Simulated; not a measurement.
# SrPrI: from a guess to a relaxed structure, part 3 of 4

The task: take a trial cell of SrPrI to zero force and stress.

DFT PBE, scalar-relativistic, plane waves, PAW; 4f electrons in the core of a trivalent norm-conserving potential.

### Step 4. Coarse relaxation, continued

The end of the coarse run is made exact in the group found at a tolerance of 0.06 Å and reduced to its primitive cell.

input.yaml reads:

```yaml
crystal:
  lattice:
    - [6.2177299316, 0.0, 0.0]
    - [-3.1088649658, 5.3847120746, 0.0]
    - [0.0, 0.0, 6.8128813626]
  atoms:
    - { symbol: Sr, position: [0.3333333333, 0.6666666667, 0.25] }
    - { symbol: Sr, position: [0.6666666667, 0.3333333333, 0.75] }
    - { symbol: Pr, position: [0.0, 0.0, 0.0] }
    - { symbol: Pr, position: [0.0, 0.0, 0.5] }
    - { symbol: I, position: [0.3333333333, 0.6666666667, 0.75] }
    - { symbol: I, position: [0.6666666667, 0.3333333333, 0.25] }
basis:
  ecutwfc: 660
kpoints:
  mp_grid: { grid: [3, 3, 4] }
hamiltonian:
  xc: pbe
  pseudopotentials:
    kind: paw
    paw: { Pr: "pseudopotentials/pbe/nc/lanthanide_3plus/Pr.nc.paw" }
scf:
  occupations: { method: gaussian, width: 0.1 }
  lower_state_search: "off"
output:
  forces: true
  stress: true
  eigenvalues: true
relax:
  adjacent_minimum: "off"
  f_tol: 0.04
  max_steps: 70
  cell: { stress_tol: 0.4 }
```

The run is started by

```console
$ dft run input.yaml --threads 1 --pin off --max-ram 2560MiB --backend cpu --events-out ev --progress --plain --runs-dir out
```

What it wrote:

```text
Warning: RAYON_NUM_THREADS=1 ignored (pool sized by the plan → 1); use --threads N
Pr: read from a norm-conserving record beside PAW files; such a site has no one-centre terms, and under a hybrid no exact exchange with its core (scaled_semilocal), whatever hamiltonian.pseudopotentials.frozen_core_exchange says
Engine: dft, x86_64-unknown-linux-gnu
Pseudopotentials: kind: paw
Pseudopotential: Sr, paw, valence charge 10, recommended cutoff 420 eV (normal), Sr.paw
Pseudopotential: Pr, nc, valence charge 11, recommended cutoff 653.07327 eV (normal), <dir>
Pseudopotential: I, paw, valence charge 17, recommended cutoff 420 eV (normal), I.paw
Functional definition: PBE
  parameter kappa = 0.804
  parameter beta = 0.06672455060314922
  exchange = pbe_x(kappa = kappa, mu = beta*pi^2/3)
  correlation = pbe_c(beta = beta)
Crystal: 6 atoms, lattice volume = 228.100 Å³
Basis set: ecut = 660 eV, 8819 PW (Γ), exchange–correlation on 108×108×120 points (8 copies of the dense FFT grid, shifted against one another)
Bands: 46, of which v1, the nominal top of the filled ones, is band 38 counted from 1 (37 counted from 0)
Symmetry: 24 space group operations
Space group: P63/mmc (ITA 194), of the structure as read, at distance tolerance 6.1e-5 Å
k-points: 9 of 36
Non-local potential: Sr, projectors of the file, l = 0: 3, l = 1: 2, l = 2: 2
Non-local potential: Pr, projectors of the file, l = 0: 2, l = 1: 2, l = 2: 2, l = 3: 1
Non-local potential: I, projectors of the file, l = 0: 2, l = 1: 2, l = 2: 2, l = 3: 2
PAW form: soft (Blöchl's): semilocal exchange-correlation on the pseudo side does not see the compensation charge
PAW one-centre angular grid: Sr, 110 points (default); XC on 64 Gauss nodes
PAW one-centre angular grid: I, 590 points (default); XC on 64 Gauss nodes
Initial density: superposition of atomic densities (chi_scale 0.1, normalization cell, long waves kept (reshape's long-wave potential 0.00 eV rms))
Initial wavefunctions: pseudopotential atomic-orbital guess
Functional: x = pbe(κ = 0.804, μ = 0.2195149727645171), c = pbe(β = 0.06672455060314922)
SCF iter   1: F=—  HF=-24139.865219 eV  |F-HF|=—  |Δ(HF+E_count)|=         —  Δρ=9.28e-2  dr2=8.69e1  ethr=3.10e-3  ⟨swp⟩=9.4  Hψ=2154  notcnv=0
preconditioner: auto → Resta (q_TF=auto, 2.272 Å⁻¹)  ε∞=9.7  [insulator: Δε(μ)=0.116 eV  Ē_g=4.085 eV  σ=0.100 eV  W_gap=0.55  n_scr=52 (ndim 8)  ℏωp=12.0 eV  f_vac=0.000  D(μ)=3.34/eV (n_scr^D=20)  ε∞_Penn≈9.7]
SCF iter   2: F=—  HF=-24122.931577 eV  |F-HF|=—  |Δ(HF+E_count)|=    1.69e1  Δρ=2.80e-2  dr2=6.98e0  ethr=3.10e-3  ⟨swp⟩=6.0  Hψ=1238  notcnv=0  defer=12
preconditioner: auto → Kerker (q_TF=auto, 2.272 Å⁻¹)  [metal: Δε(μ)=0.047 eV  Ē_g=3.529 eV  σ=0.100 eV  W_gap=0.26  n_scr=52 (ndim 8)  ℏωp=11.0 eV  f_vac=0.000  D(μ)=14.52/eV (n_scr^D=144)]
SCF iter   3: F=—  HF=-24121.063901 eV  |F-HF|=—  |Δ(HF+E_count)|=    1.87e0  Δρ=9.91e-3  dr2=6.86e-1  ethr=3.10e-3  ⟨swp⟩=6.1  Hψ=782  notcnv=0  defer=12
SCF iter   4: F=—  HF=-24120.906463 eV  |F-HF|=—  |Δ(HF+E_count)|=   1.57e-1  Δρ=4.06e-3  dr2=6.13e-2  ethr=9.03e-4  ⟨swp⟩=4.7  Hψ=842  notcnv=0  defer=12
SCF iter   5: F=—  HF=-24120.897190 eV  |F-HF|=—  |Δ(HF+E_count)|=   9.27e-3  Δρ=9.98e-4  dr2=4.03e-3  ethr=8.06e-5  ⟨swp⟩=2.2  Hψ=557  notcnv=0  defer=12
SCF iter   6: F=—  HF=-24120.896898 eV  |F-HF|=—  |Δ(HF+E_count)|=   2.92e-4  Δρ=2.52e-4  dr2=2.38e-4  ethr=5.31e-6  ⟨swp⟩=2.3  Hψ=672  notcnv=0  defer=12
SCF iter   7: F=—  HF=-24120.896957 eV  |F-HF|=—  |Δ(HF+E_count)|=   5.94e-5  Δρ=7.34e-5  dr2=1.71e-5  ethr=3.13e-7  ⟨swp⟩=2.2  Hψ=639  notcnv=0  defer=12
SCF iter   8: F=—  HF=-24120.897079 eV  |F-HF|=—  |Δ(HF+E_count)|=   1.22e-4  Δρ=2.94e-5  dr2=3.55e-6  ethr=2.24e-8  ⟨swp⟩=2.0  Hψ=769  notcnv=0  defer=12
SCF iter   9: F=—  HF=-24120.897080 eV  |F-HF|=—  |Δ(HF+E_count)|=   3.66e-7  Δρ=7.10e-6  dr2=1.78e-7  ethr=4.67e-9  ⟨swp⟩=2.0  Hψ=752  notcnv=0  defer=12
SCF iter  10: F=-24120.897080 eV  HF=-24120.897080 eV  |F-HF|=2.08e-9  |Δ(HF+E_count)|=   2.93e-8  Δρ=1.70e-6  dr2=1.31e-8  ethr=1.32e-10  ⟨swp⟩=19.2  Hψ=2572  notcnv=0
SCF 1 converged in 10 iterations: F = -24120.897080 eV  dr2 = 1.31e-8
relax step   1: F+E_penalty+E_count = -24120.89707977 eV  Δ(F+E_penalty+E_count) = +0.000e0 eV  max|allowed force component| = 7.209e-17 eV/Å  Δτ_max = 0.0000 Å  P = +0.509 GPa  Ω = 228.100 Å³  (10 SCF iters, dr2 threshold 1.00e-7 eV, accepted)
Crystal: 6 atoms, lattice volume = 231.615 Å³
Basis set: ecut = 660 eV, 8915 PW (Γ), exchange–correlation on 108×108×120 points (8 copies of the dense FFT grid, shifted against one another)
Initial density: handed on by an earlier stage of this run
Initial wavefunctions: those handed on with the density
iter 1 solved again at ethr=2.64e-5 eV; its pass at ethr=3.10e-3 eV (dr2=2.01e-2 eV) is discarded
SCF iter   1: F=—  HF=-24120.910362 eV  |F-HF|=—  |Δ(HF+E_count)|=         —  Δρ=1.42e-3  dr2=1.98e-2  ethr=2.64e-5  ⟨swp⟩=1.0  Hψ=1958  notcnv=0
preconditioner: auto → Kerker (q_TF=auto, 2.266 Å⁻¹)  [metal: Δε(μ)=0.044 eV  Ē_g=4.148 eV  σ=0.100 eV  W_gap=0.24  n_scr=52 (ndim 8)  ℏωp=10.9 eV  f_vac=0.000  D(μ)=15.16/eV (n_scr^D=156)]
SCF iter   2: F=—  HF=-24120.906714 eV  |F-HF|=—  |Δ(HF+E_count)|=   3.65e-3  Δρ=7.80e-4  dr2=6.54e-3  ethr=2.60e-5  ⟨swp⟩=1.1  Hψ=415  notcnv=0
SCF iter   3: F=—  HF=-24120.905098 eV  |F-HF|=—  |Δ(HF+E_count)|=   1.62e-3  Δρ=2.67e-4  dr2=2.17e-4  ethr=8.60e-6  ⟨swp⟩=2.0  Hψ=509  notcnv=0
SCF iter   4: F=—  HF=-24120.905193 eV  |F-HF|=—  |Δ(HF+E_count)|=   9.55e-5  Δρ=9.62e-5  dr2=4.15e-5  ethr=2.86e-7  ⟨swp⟩=2.1  Hψ=681  notcnv=0
SCF iter   5: F=—  HF=-24120.905189 eV  |F-HF|=—  |Δ(HF+E_count)|=   4.16e-6  Δρ=2.97e-5  dr2=2.63e-6  ethr=5.45e-8  ⟨swp⟩=2.7  Hψ=722  notcnv=0
SCF iter   6: F=-24120.905190 eV  HF=-24120.905190 eV  |F-HF|=7.25e-9  |Δ(HF+E_count)|=   2.79e-7  Δρ=6.55e-6  dr2=1.03e-7  ethr=7.89e-10  ⟨swp⟩=10.4  Hψ=2149  notcnv=0
SCF 2 converged in 6 iterations: F = -24120.905190 eV  dr2 = 1.03e-7
relax step   2: F+E_penalty+E_count = -24120.90518957 eV  Δ(F+E_penalty+E_count) = -8.110e-3 eV  max|allowed force component| = 3.392e-17 eV/Å  Δτ_max = 0.0000 Å  P = +0.236 GPa  Ω = 231.615 Å³  energy of the carried Pulay correction = -2.775e-5 eV  (6 SCF iters, dr2 threshold 6.00e-7 eV, accepted)
Initial wavefunctions: pseudopotential atomic-orbital guess (no wavefunctions were taken with the density)
iter 1 solved again at ethr=3.97e-7 eV; its pass at ethr=3.10e-3 eV (dr2=3.01e-4 eV) is discarded
SCF iter   1: F=—  HF=-24120.905039 eV  |F-HF|=—  |Δ(HF+E_count)|=         —  Δρ=3.94e-5  dr2=1.64e-7  ethr=3.97e-7  ⟨swp⟩=4.6  Hψ=3288  notcnv=0
eigensolver tolerance schedule: the retry pair's looser diagonalisation over-reported the residual by 1833.48 of it (diagonalisation noise at 0.31 of the residual, at the tolerance the schedule requests for it); recorded, not acted on — ethr = c·dr2/N_el stays at c = 1.0e-1
preconditioner: auto → Kerker (q_TF=auto, 2.266 Å⁻¹)  [metal: Δε(μ)=0.050 eV  Ē_g=4.111 eV  σ=0.100 eV  W_gap=0.27  n_scr=52 (ndim 8)  ℏωp=10.9 eV  f_vac=0.000  D(μ)=14.87/eV (n_scr^D=156)]
SCF iter   2: F=—  HF=-24120.905200 eV  |F-HF|=—  |Δ(HF+E_count)|=   1.61e-4  Δρ=2.00e-5  dr2=6.07e-8  ethr=2.16e-10  ⟨swp⟩=4.6  Hψ=1253  notcnv=0
SCF iter   3: F=—  HF=-24120.905215 eV  |F-HF|=—  |Δ(HF+E_count)|=   1.47e-5  Δρ=3.77e-6  dr2=1.23e-8  ethr=7.99e-11  ⟨swp⟩=2.2  Hψ=595  notcnv=0
SCF iter   4: F=-24120.905215 eV  HF=-24120.905215 eV  |F-HF|=6.61e-8  |Δ(HF+E_count)|=   3.60e-7  Δρ=1.44e-6  dr2=1.72e-9  ethr=5.05e-12  ⟨swp⟩=9.7  Hψ=1997  notcnv=0
SCF 3 converged in 4 iterations: F = -24120.905215 eV  dr2 = 1.72e-9
relax step   3: F+E_penalty+E_count = -24120.90521515 eV  Δ(F+E_penalty+E_count) = -2.558e-5 eV  max|allowed force component| = 2.660e-17 eV/Å  Δτ_max = 0.0000 Å  P = +0.236 GPa  Ω = 231.615 Å³  stress off target by 2.86e-1 GPa  SCF on the basis re-selected at this cell (its energy is not comparable with the rows above)  (4 SCF iters)
basis re-selected at this cell: Δ(F+E_penalty+E_count) = -2.558e-5 eV, ΔP = -0.000 GPa vs the last step (what re-selecting the basis moved, of the pressure what is left beyond the Pulay correction that the steps carried, after the strain that the cell walked since its last selection, with what the two solves' SCF thresholds leave and, on support functions, any second-order correction that the steps lacked; it is no measure of the basis error at this ecutwfc). This SCF's stress stands 2.86e-1 GPa from its target on what of the cell is left free (relax.cell.stress_tol is 4.00e-1 GPa) and its largest allowed force component is 2.66e-17 eV/Å (relax.f_tol is 4.00e-2 eV/Å): within both
SCF converged after 4 iterations
Free energy (F): -24120.905215 eV
Harris-Foulkes:  -24120.905215 eV  (|F-HF|=6.61e-8)
Internal energy: -24120.830872 eV  (E = F + TS)
E sigma→0 (E₀):  -24120.868044 eV
Entropy (-TS):   -0.074343 eV (-12.391 meV/atom)
Fermi energy:    9.170789 eV
--- Per-component energies (eV) ---
  E_band       = -1101.056977
  E_kinetic    = 1333.337856
  E_local      = -6291.346438  (includes V_loc(G=0)·N_el)
  E_nonlocal   = 345.675597
  E_hartree    = 2674.721360
  E_xc         = -1067.025501
  E_vxc        = -927.058575  (∫ρ·V_xc dr)
  E_paw        = -15019.957651  (= ΣΔE_a)
  E_vpaw       = -911.109513  (= ΣTr[D̂ρ^β])
  E_aug_tail   = -0.000048  (compensation charges beyond the density's cutoff)
  E_ewald      = -6096.236047
  E_smearing   = -0.074343  (= −TS)
  E_closure    = -0.000000  (closes the sum)
  Σ components = -24120.905215   (vs F -24120.905215, Δ=0.00e0)
--- Forces (eV/Å), atoms counted from 1 ---
  atom   1  Sr     0.00000000    -0.00000000     0.00000000
  atom   2  Sr     0.00000000    -0.00000000     0.00000000
  atom   3  Pr    -0.00000000     0.00000000     0.00000000
  atom   4  Pr    -0.00000000    -0.00000000     0.00000000
  atom   5  I      0.00000000     0.00000000     0.00000000
  atom   6  I      0.00000000    -0.00000000     0.00000000
  max |Σ_I F_I| component: 6.25e-17 eV/Å
--- Stress (GPa, compression-positive) ---
        0.286069      -0.000000       0.000000
        0.000000       0.286069       0.000000
        0.000000       0.000000       0.134651
  P = ⅓ Tr σ = 0.2356 GPa (2.356 kbar)
--- Band table (eV; the first three rows and the last of 9) ---
  k-point 0: bands = ["-37.7372", "-37.7371", "-37.7335", "-37.7335", "-37.7335", "-37.7335", "-37.7318", "-37.7318", "-37.7318", "-37.7318", "-27.8120", "-27.7060", "-27.1719", "-27.1706", "-10.1216", "-9.8504", "-9.8504", "-9.6917", "-9.6917", "-9.2970", "-9.2663", "-9.1871", "-9.1871", "-9.1446", "-9.1446", "-9.0373", "-5.3537", "-5.2108", "4.0328", "4.1625", "4.1625", "4.7070", "4.7070", "4.9596", "6.9377", "8.4441", "8.4441", "8.5691", "8.8090", "8.8090", "9.7384", "10.8699", "10.8699", "10.9704", "10.9704", "11.1843"]
  k-point 1: bands = ["-37.7372", "-37.7371", "-37.7335", "-37.7335", "-37.7335", "-37.7335", "-37.7318", "-37.7318", "-37.7318", "-37.7318", "-27.7967", "-27.7218", "-27.1717", "-27.1708", "-9.9772", "-9.8284", "-9.8284", "-9.7164", "-9.7164", "-9.3000", "-9.2869", "-9.2043", "-9.1799", "-9.1799", "-9.1500", "-9.1500", "-5.2994", "-5.1978", "3.9288", "4.2181", "4.2181", "4.4900", "4.5947", "4.5947", "7.4508", "8.6556", "8.6556", "9.0371", "9.0371", "9.1944", "9.4417", "10.6402", "10.6402", "10.8668", "10.8668", "11.0555"]
  k-point 2: bands = ["-37.7371", "-37.7371", "-37.7335", "-37.7335", "-37.7335", "-37.7335", "-37.7318", "-37.7318", "-37.7318", "-37.7318", "-27.7595", "-27.7595", "-27.1712", "-27.1712", "-9.7736", "-9.7736", "-9.7736", "-9.7736", "-9.6122", "-9.6122", "-9.2948", "-9.2948", "-9.1640", "-9.1640", "-9.1640", "-9.1640", "-5.2147", "-5.2147", "3.9742", "3.9742", "4.3797", "4.3797", "4.3797", "4.3797", "8.4617", "8.4617", "9.0966", "9.0966", "9.0966", "9.0966", "10.5101", "10.5101", "10.5583", "10.5583", "10.5583", "10.5583"]
  k-point 8: bands = ["-37.7371", "-37.7371", "-37.7335", "-37.7335", "-37.7335", "-37.7335", "-37.7318", "-37.7318", "-37.7318", "-37.7318", "-27.7591", "-27.7591", "-27.1716", "-27.1716", "-9.8069", "-9.8069", "-9.7638", "-9.7638", "-9.6237", "-9.6237", "-9.2780", "-9.2780", "-9.1641", "-9.1641", "-9.1607", "-9.1607", "-5.1740", "-5.1740", "3.7836", "3.7836", "4.3609", "4.3609", "4.5760", "4.5760", "9.1870", "9.1870", "9.4006", "9.4006", "9.4795", "9.4795", "9.9944", "9.9944", "10.0380", "10.0380", "10.7299", "10.7299"]
--- Relaxed structure (2 steps of the walk, 2 accepted, 1 SCFs on fresh bases) ---
  F+E_penalty+E_count = -24120.90521515 eV   max|allowed force component| = 2.660e-17 eV/Å   (the final SCF, on the basis selected at the relaxed cell)
  cell:  # Å, volume = 231.6153 Å³
    - [6.248013018179438, 6.532950432122959e-35, 0.0]
    - [-3.124006509089719, 5.410937996919277, 0.0]
    - [0.0, 0.0, 6.850980136789086]
  atoms:
    - { symbol: Sr, position: [0.33333333333333337, 0.6666666666666667, 0.25] }
    - { symbol: Sr, position: [0.6666666666666667, 0.33333333333333337, 0.75] }
    - { symbol: Pr, position: [8.407952300182057e-36, -3.82504217657757e-35, 3.239150383651373e-36] }
    - { symbol: Pr, position: [-8.930829300634666e-35, -1.0978367805501856e-34, 0.5] }
    - { symbol: I, position: [0.33333333333333337, 0.6666666666666667, 0.75] }
    - { symbol: I, position: [0.6666666666666667, 0.33333333333333337, 0.25] }
```

It took 1.8 min on 1 thread of Intel Xeon at 2.50GHz (Skylake/Cascade Lake), shared host; peak memory 0.65 GiB.

The steps of the relaxation:

| step | energy from step 1 (eV/cell) | largest force component (eV/Å) | pressure (GPa) | volume (Å³) |
| --- | --- | --- | --- | --- |
| 1 | 0.0000 | 0.0000 | 0.51 | 228.10 |
| 2 | -0.0081 | 0.0000 | 0.24 | 231.62 |
| 3 | -0.0081 | 0.0000 | 0.24 | 231.62 |

Step 1 is the start. Step 3 repeats the geometry before it on a plane-wave basis chosen anew for that cell, so its energy need not be comparable with the rows above.

|  | before | after | change |
| --- | --- | --- | --- |
| a (Å) | 6.218 | 6.248 | +0.5 % |
| b (Å) | 6.218 | 6.248 | +0.5 % |
| c (Å) | 6.813 | 6.851 | +0.6 % |
| volume (Å³/atom) | 38.02 | 38.60 | +1.5 % |
| shortest distance (Å) | 3.406 | 3.425 | +0.6 % |
| space group (0.01 Å) | P6_3/mmc | P6_3/mmc | same |

The run keeps the 24 symmetry operations of the start, so it could not have lowered the symmetry.

(Part 3 of 4 ends here.)
